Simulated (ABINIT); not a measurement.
# Al2Cl (Fm-3m) in ABINIT: settings compared

One crystal, Al2Cl, is run at these levels: LDA, LDA-PZ; tasks: single point, relaxation of cell and atoms.

All numbers are computed with ABINIT 10.8.3 (patched build); they aren't measurements. Logs are shortened: lines on timing, memory, paths and dates and some standing lists are left out, and cuts for length are marked. The log counts tension as positive stress, the text compression.

### 1 The crystal as given

The structure is cubic, space group Fm-3m (No. 225). Conventional cell: a = 6.317 Å, b = 6.317 Å, c = 6.317 Å, α = 90.00°, β = 90.00°, γ = 90.00°. Al (site symmetry -43m) is surrounded by 4 Cl at 2.74 Å. Cl (site symmetry m-3m) is surrounded by 8 Al at 2.74 Å.

The cell was built by a generator and needn't be a form met in nature.

### 2 Single point, LDA

Contents of run.abi:

```
pp_dirpath "./"
pseudos "Al.hgh, Cl.hgh"

acell 4.4670418868 4.4670418868 4.4670418868 Angstrom
rprim
     0.0000000000     0.7071067812     0.7071067812
     0.7071067812     0.0000000000     0.7071067812
     0.7071067812     0.7071067812     0.0000000000
ntypat 2
znucl 13 17
natom 3
typat 1 1 2
xred
     0.2500000000     0.2500000000     0.2500000000
     0.7500000000     0.7500000000     0.7500000000
     0.0000000000     0.0000000000     0.0000000000

ecut 28.0

kptopt 1
ngkpt 5 5 5
nshiftk 1
shiftk 0.0 0.0 0.0

ixc 7

nband 11
occopt 3
tsmear 0.00183747

nstep 100
tolvrs 1.0e-10

iomode 3
prtwf 0
prtden 0
prteig 0
prtebands 0
enunit 1
```

Potentials or basis: HGH LDA.

Started as:

```sh
> abinit run.abi > log 2>&1
```

run.abo:

```text
.Version 10.8.3 of ABINIT
 Symmetries : space group Fm -3 m (#225); Bravais cF (face-center cubic)
================================================================================
 Values of the parameters that define the memory need of the present run
     intxc =       0    ionmov =       0      iscf =       7    lmnmax =       3
     lnmax =       3     mgfft =      45  mpssoang =       2    mqgrid =    3001
     natom =       3  nloc_mem =       1    nspden =       1   nspinor =       1
    nsppol =       1      nsym =      48    n1xccc =       0    ntypat =       2
    occopt =       3   xclevel =       1
       mpw =        3022          nfft =       91125          nkpt =          10
================================================================================
================================================================================

--------------------------------------------------------------------------------
------------- Echo of variables that govern the present computation ------------
--------------------------------------------------------------------------------
 -outvars: echo values of preprocessed input variables --------
            acell      8.4414857590E+00  8.4414857590E+00  8.4414857590E+00 Bohr
              amu      2.69815390E+01  3.54527000E+01
             ecut      2.80000000E+01 Hartree
           enunit           1
              ixc           7
         kptrlatt        5    0    0      0    5    0      0    0    5
          kptrlen      4.22074288E+01
            natom           3
            nband          11
            ngfft          45      45      45
             nkpt          10
            nstep         100
             nsym          48
           ntypat           2
           occopt           3
           prtden           0
        prtebands           0
           prteig           0
            prtwf           0
            rprim      0.0000000000E+00  7.0710678120E-01  7.0710678120E-01
                       7.0710678120E-01  0.0000000000E+00  7.0710678120E-01
                       7.0710678120E-01  7.0710678120E-01  0.0000000000E+00
          spgroup         225
           tolvrs      1.00000000E-10
           tsmear      1.83747000E-03 Hartree
            typat      1  1  2
           xangst      1.5793378050E+00  1.5793378050E+00  1.5793378050E+00
                       4.7380134151E+00  4.7380134151E+00  4.7380134151E+00
                       0.0000000000E+00  0.0000000000E+00  0.0000000000E+00
            xcart      2.9845159118E+00  2.9845159118E+00  2.9845159118E+00
                       8.9535477354E+00  8.9535477354E+00  8.9535477354E+00
                       0.0000000000E+00  0.0000000000E+00  0.0000000000E+00
             xred      2.5000000000E-01  2.5000000000E-01  2.5000000000E-01
                       7.5000000000E-01  7.5000000000E-01  7.5000000000E-01
                       0.0000000000E+00  0.0000000000E+00  0.0000000000E+00
            znucl       13.00000   17.00000

================================================================================

 chkinp: Checking input parameters for consistency.

================================================================================
== DATASET  1 ==================================================================

--- !DatasetInfo
iteration_state: {dtset: 1, }
dimensions: {natom: 3, nkpt: 10, mband: 11, nsppol: 1, nspinor: 1, nspden: 1, mpw: 3022, }
cutoff_energies: {ecut:  28.0, pawecutdg:  -1.0, }
electrons: {nelect:   1.30000000E+01, charge:   0.00000000E+00, occopt:   3.00000000E+00, tsmear:   1.83747000E-03, }
meta: {optdriver: 0, ionmov: 0, optcell: 0, iscf: 7, paral_kgb: 0, }
...

 Exchange-correlation functional for the present dataset will be:
  LDA: Perdew-Wang 92 LSD fit to Ceperley-Alder data - ixc=7
  J.P.Perdew and Y.Wang, PRB 45, 13244 (1992)

 Real(R)+Recip(G) space primitive vectors, cartesian coordinates (Bohr,Bohr^-1):
 R(1)=  0.0000000  5.9690318  5.9690318  G(1)= -0.0837657  0.0837657  0.0837657
 R(2)=  5.9690318  0.0000000  5.9690318  G(2)=  0.0837657 -0.0837657  0.0837657
 R(3)=  5.9690318  5.9690318  0.0000000  G(3)=  0.0837657  0.0837657 -0.0837657
 Unit cell volume ucvol=  4.2534534E+02 bohr^3
 Angles (23,13,12)=  6.00000000E+01  6.00000000E+01  6.00000000E+01 degrees

 getcut: wavevector=  0.0000  0.0000  0.0000  ngfft=  45  45  45
         ecut(hartree)=     28.000   => boxcut(ratio)=   2.18821

--- Pseudopotential description ------------------------------------------------
- pspini: atom type   1  psp file is ./Al.hgh
    3    1    1    0      2001   0.00000      pspcod,pspxc,lmax,lloc,mmax,r2well

 pspatm : COMMENT -
  the projectors are not normalized,
  so that the KB energies are not consistent with
  definition in PRB44, 8503 (1991).
  However, this does not influence the results obtained hereafter.

- pspini: atom type   2  psp file is ./Cl.hgh
    3    1    1    0      2001   0.00000      pspcod,pspxc,lmax,lloc,mmax,r2well

 pspatm : COMMENT -
  the projectors are not normalized,
  so that the KB energies are not consistent with
  definition in PRB44, 8503 (1991).
  However, this does not influence the results obtained hereafter.

  -2.18365417E+02                                ecore*ucvol(ha*bohr**3)
--------------------------------------------------------------------------------

================================================================================

--- !BeginCycle
iteration_state: {dtset: 1, }
solver: {iscf: 7, nstep: 100, nline: 4, wfoptalg: 0, }
tolerances: {tolvrs: 1.00E-10, }
...

     iter   Etot(hartree)      deltaE(h)  residm     vres2
 ETOT  1  -19.069748308136    -1.907E+01 1.226E-02 3.230E+02
 ETOT  2  -19.103697631690    -3.395E-02 6.757E-04 8.373E+01
 ETOT  3  -19.118260798279    -1.456E-02 3.318E-04 6.821E+00
 ETOT  4  -19.119168796429    -9.080E-04 6.494E-05 4.387E-02
 ETOT  5  -19.119174927115    -6.131E-06 2.078E-05 7.024E-03
 ETOT  6  -19.119175708837    -7.817E-07 7.035E-06 2.069E-05
 ETOT  7  -19.119175710761    -1.924E-09 2.620E-06 3.924E-07
 ETOT  8  -19.119175710819    -5.855E-11 9.614E-07 6.394E-10
 ETOT  9  -19.119175710818     1.204E-12 3.636E-07 2.090E-11

 At SCF step    9       vres2   =  2.09E-11 < tolvrs=  1.00E-10 =>converged.

 Cartesian components of stress tensor (hartree/bohr^3)
  sigma(1 1)= -2.07841225E-04  sigma(3 2)=  0.00000000E+00
  sigma(2 2)= -2.07841225E-04  sigma(3 1)=  0.00000000E+00
  sigma(3 3)= -2.07841225E-04  sigma(2 1)=  0.00000000E+00

--- !ResultsGS
iteration_state: {dtset: 1, }
comment   : Summary of ground state results
lattice_vectors:
- [  0.0000000,   5.9690318,   5.9690318, ]
- [  5.9690318,   0.0000000,   5.9690318, ]
- [  5.9690318,   5.9690318,   0.0000000, ]
lattice_lengths: [   8.44149,    8.44149,    8.44149, ]
lattice_angles: [ 60.000,  60.000,  60.000, ] # degrees, (23, 13, 12)
lattice_volume:   4.2534534E+02
convergence: {deltae:  1.204E-12, res2:  2.090E-11, residm:  3.636E-07, diffor: null, }
etotal    :  -1.91191757E+01
entropy   :   0.00000000E+00
fermie    :   2.60770382E-01
cartesian_stress_tensor: # hartree/bohr^3
- [ -2.07841225E-04,   0.00000000E+00,   0.00000000E+00, ]
- [  0.00000000E+00,  -2.07841225E-04,   0.00000000E+00, ]
- [  0.00000000E+00,   0.00000000E+00,  -2.07841225E-04, ]
pressure_GPa:   6.1149E+00
xred      :
- [  2.5000E-01,   2.5000E-01,   2.5000E-01, Al]
- [  7.5000E-01,   7.5000E-01,   7.5000E-01, Al]
- [  0.0000E+00,   0.0000E+00,   0.0000E+00, Cl]
cartesian_forces: # hartree/bohr
- [ -0.00000000E+00,  -0.00000000E+00,  -0.00000000E+00, ]
- [ -0.00000000E+00,  -0.00000000E+00,  -0.00000000E+00, ]
- [ -0.00000000E+00,  -0.00000000E+00,  -0.00000000E+00, ]
force_length_stats: {min:   0.00000000E+00, max:   0.00000000E+00, mean:   0.00000000E+00, }
...

 Integrated electronic density in atomic spheres:
 ------------------------------------------------
 Atom  Sphere_radius  Integrated_density
    1        2.00000          0.85397246
    2        2.00000          0.85397246
    3        2.00000          5.05579688
================================================================================

 ----iterations are completed or convergence reached----

 Mean square residual over all n,k,spin=   33.311E-10; max=  36.360E-08
 reduced coordinates (array xred) for    3 atoms
       0.250000000000      0.250000000000      0.250000000000
       0.750000000000      0.750000000000      0.750000000000
       0.000000000000      0.000000000000      0.000000000000
 rms dE/dt=  0.0000E+00; max dE/dt=  0.0000E+00; dE/dt below (all hartree)
    1       0.000000000000      0.000000000000      0.000000000000
    2       0.000000000000      0.000000000000      0.000000000000
    3       0.000000000000      0.000000000000      0.000000000000

 cartesian coordinates (angstrom) at end:
    1      1.57933780503036     1.57933780503036     1.57933780503036
    2      4.73801341509108     4.73801341509108     4.73801341509108
    3      0.00000000000000     0.00000000000000     0.00000000000000

 cartesian forces (hartree/bohr) at end:
    1     -0.00000000000000    -0.00000000000000    -0.00000000000000
    2     -0.00000000000000    -0.00000000000000    -0.00000000000000
    3     -0.00000000000000    -0.00000000000000    -0.00000000000000
 frms,max,avg= 0.0000000E+00 0.0000000E+00   0.000E+00  0.000E+00  0.000E+00 h/b

 cartesian forces (eV/Angstrom) at end:
    1     -0.00000000000000    -0.00000000000000    -0.00000000000000
    2     -0.00000000000000    -0.00000000000000    -0.00000000000000
    3     -0.00000000000000    -0.00000000000000    -0.00000000000000
 frms,max,avg= 0.0000000E+00 0.0000000E+00   0.000E+00  0.000E+00  0.000E+00 e/A
 length scales=  8.441485759010  8.441485759010  8.441485759010 bohr
              =  4.467041886800  4.467041886800  4.467041886800 angstroms
 Fermi (or HOMO) energy (eV) =   7.09592   Average Vxc (eV)=  -8.96481
 Eigenvalues (   eV  ) for nkpt=  10  k points:
 kpt#   1, nband= 11, wtk=  0.00800, kpt=  0.0000  0.0000  0.0000 (reduced coord)
 -10.41932    1.27560    1.36039    1.36039    1.36039    7.18741    7.18741    7.18741
   8.05500   11.72810   11.72810
 prteigrs : prtvol=0 or 1, do not print more k-points.

--- !EnergyTerms
iteration_state     : {dtset: 1, }
comment             : Components of total free energy in Hartree
kinetic             :  7.40407876886634E+00
hartree             :  3.70916885674590E+00
xc                  : -4.40157323782028E+00
Ewald energy        : -1.65086895171529E+01
psp_core            : -5.13383825246066E-01
local_psp           : -1.28916824503076E+01
non_local_psp       :  4.08384711987831E+00
internal            : -1.91182342850363E+01
'-kT*entropy'       : -9.41425781719183E-04
total_energy        : -1.91191757108180E+01
total_energy_eV     : -5.20259274971848E+02
band_energy         :  2.65675944906749E-01
...

 Cartesian components of stress tensor (hartree/bohr^3)
  sigma(1 1)= -2.07841225E-04  sigma(3 2)=  0.00000000E+00
  sigma(2 2)= -2.07841225E-04  sigma(3 1)=  0.00000000E+00
  sigma(3 3)= -2.07841225E-04  sigma(2 1)=  0.00000000E+00

-Cartesian components of stress tensor (GPa)         [Pressure=  6.1149E+00 GPa]
- sigma(1 1)= -6.11489994E+00  sigma(3 2)=  0.00000000E+00
- sigma(2 2)= -6.11489994E+00  sigma(3 1)=  0.00000000E+00
- sigma(3 3)= -6.11489994E+00  sigma(2 1)=  0.00000000E+00

== END DATASET(S) ==============================================================
================================================================================

 -outvars: echo values of variables after computation  --------
            acell      8.4414857590E+00  8.4414857590E+00  8.4414857590E+00 Bohr
           etotal     -1.9119175711E+01
            fcart     -0.0000000000E+00 -0.0000000000E+00 -0.0000000000E+00
                      -0.0000000000E+00 -0.0000000000E+00 -0.0000000000E+00
                      -0.0000000000E+00 -0.0000000000E+00 -0.0000000000E+00
            rprim      0.0000000000E+00  7.0710678120E-01  7.0710678120E-01
                       7.0710678120E-01  0.0000000000E+00  7.0710678120E-01
                       7.0710678120E-01  7.0710678120E-01  0.0000000000E+00
           strten     -2.0784122461E-04 -2.0784122461E-04 -2.0784122461E-04
                       0.0000000000E+00  0.0000000000E+00  0.0000000000E+00
           xangst      1.5793378050E+00  1.5793378050E+00  1.5793378050E+00
                       4.7380134151E+00  4.7380134151E+00  4.7380134151E+00
                       0.0000000000E+00  0.0000000000E+00  0.0000000000E+00
             xred      2.5000000000E-01  2.5000000000E-01  2.5000000000E-01
                       7.5000000000E-01  7.5000000000E-01  7.5000000000E-01
                       0.0000000000E+00  0.0000000000E+00  0.0000000000E+00
 Calculation completed.
```

Wall time 6.5 s (1 thread of Intel Xeon 6975P-C (Granite Rapids), shared host); peak memory 0.07 GiB.

What came out:

```yaml
Free_energy: -520.2593 eV
Band_gap_on_the_k_mesh: none (metal or under the smearing width)
Valence_electrons_inside_the_program's_atomic_spheres: Al 0.85; Cl 5.06
```

Levels at points of the mesh, in eV from the Fermi level:
| k point | band 3 | band 4 | band 5 | band 6 | band 7 | band 8 | band 9 | band 10 |
| --- | --- | --- | --- | --- | --- | --- | --- | --- |
| (0.00, 0.00, 0.00) | -5.74 | -5.74 | -5.74 | 0.09 | 0.09 | 0.09 | 0.96 | 4.63 |

Caveat: the cutoff is too short for stress, so the log's stress isn't used; HGH potentials are hard and often keep d shells in the core, so these values are rough; an odd number of electrons without spin polarisation forces a metal; a magnetic or distorted state may lie lower.

### 3 Relaxation of cell and atoms, LDA-PZ

Contents of run.abi:

```
pp_dirpath "./"
pseudos "Al.upf, Cl.upf"

acell 3*1.0 Angstrom
rprim
     0.0000000000     3.1586756100     3.1586756100
     3.1586756100     0.0000000000     3.1586756100
     3.1586756100     3.1586756100     0.0000000000
ntypat 2
znucl 13 17
natom 3
typat 1 1 2
chkprim 0
chksymtnons 0
tolsym 1.0e-6
xred
            1/4            1/4            1/4
            3/4            3/4            3/4
            0.0            0.0            0.0

ecut 761.918815 eV
ecutsm 0.5

kptopt 1
ngkpt 5 5 5
nshiftk 1
shiftk 0.0 0.0 0.0

ixc 2

nband 11
occopt 3
tsmear 0.05 eV

nstep 80
tolvrs 1.0e-12

iomode 3
prteig 0
prtebands 0
prtwf 0
prtden 0

ionmov 2
optcell 2
ntime 50
tolmxf 2.0e-5
dilatmx 1.08
```

Potentials or basis: PseudoDojo NC SR LDA v0.4.1 standard.

Started as:

```sh
> abinit run.abi > log 2>&1
```

Wall time 55 s (1 thread of Arm Neoverse V2, shared host); peak memory 0.08 GiB.

Results (log left out):

```yaml
Free_energy: -573.4908 eV
Relaxed_volume: 25.44 Å³/atom
Relaxed_cell: a = 4.761 Å, b = 4.761 Å, c = 4.761 Å, α = 60.00°, β = 60.00°, γ = 60.00°
Space_group_after_relaxing_to_0.05_Å: Fm-3m (No. 225)
Energy_gained_by_relaxing: 84.0 meV/atom
Ionic_steps: 5
Pressure_after_relaxing: 0.0 GPa
Band_gap_on_the_k_mesh: none (metal or under the smearing width)
```

The path:
```tsv
step	energy change (eV)	largest force (eV/Å)	pressure (GPa)	volume (Å³)
1	0.0000	0.0000	6.98	63.03
2	-0.0554	0.0000	6.08	64.39
3	-0.2518	0.0000	0.09	76.07
4	-0.2519	0.0000	0.01	76.29
5	-0.2519	0.0000	0.00	76.33
```

Final structure:
```yaml
crystal:
  lattice:
    - [0.00000, 3.36677, 3.36677]
    - [3.36677, 0.00000, 3.36677]
    - [3.36677, 3.36677, 0.00000]
  atoms:
    - { symbol: Al, position: [0.25000, 0.25000, 0.25000] }
    - { symbol: Al, position: [0.75000, 0.75000, 0.75000] }
    - { symbol: Cl, position: [0.00000, 0.00000, 0.00000] }
```

Caveat: the volume moved by over 15 %; an odd number of electrons without spin polarisation forces a metal; a magnetic or distorted state may lie lower.
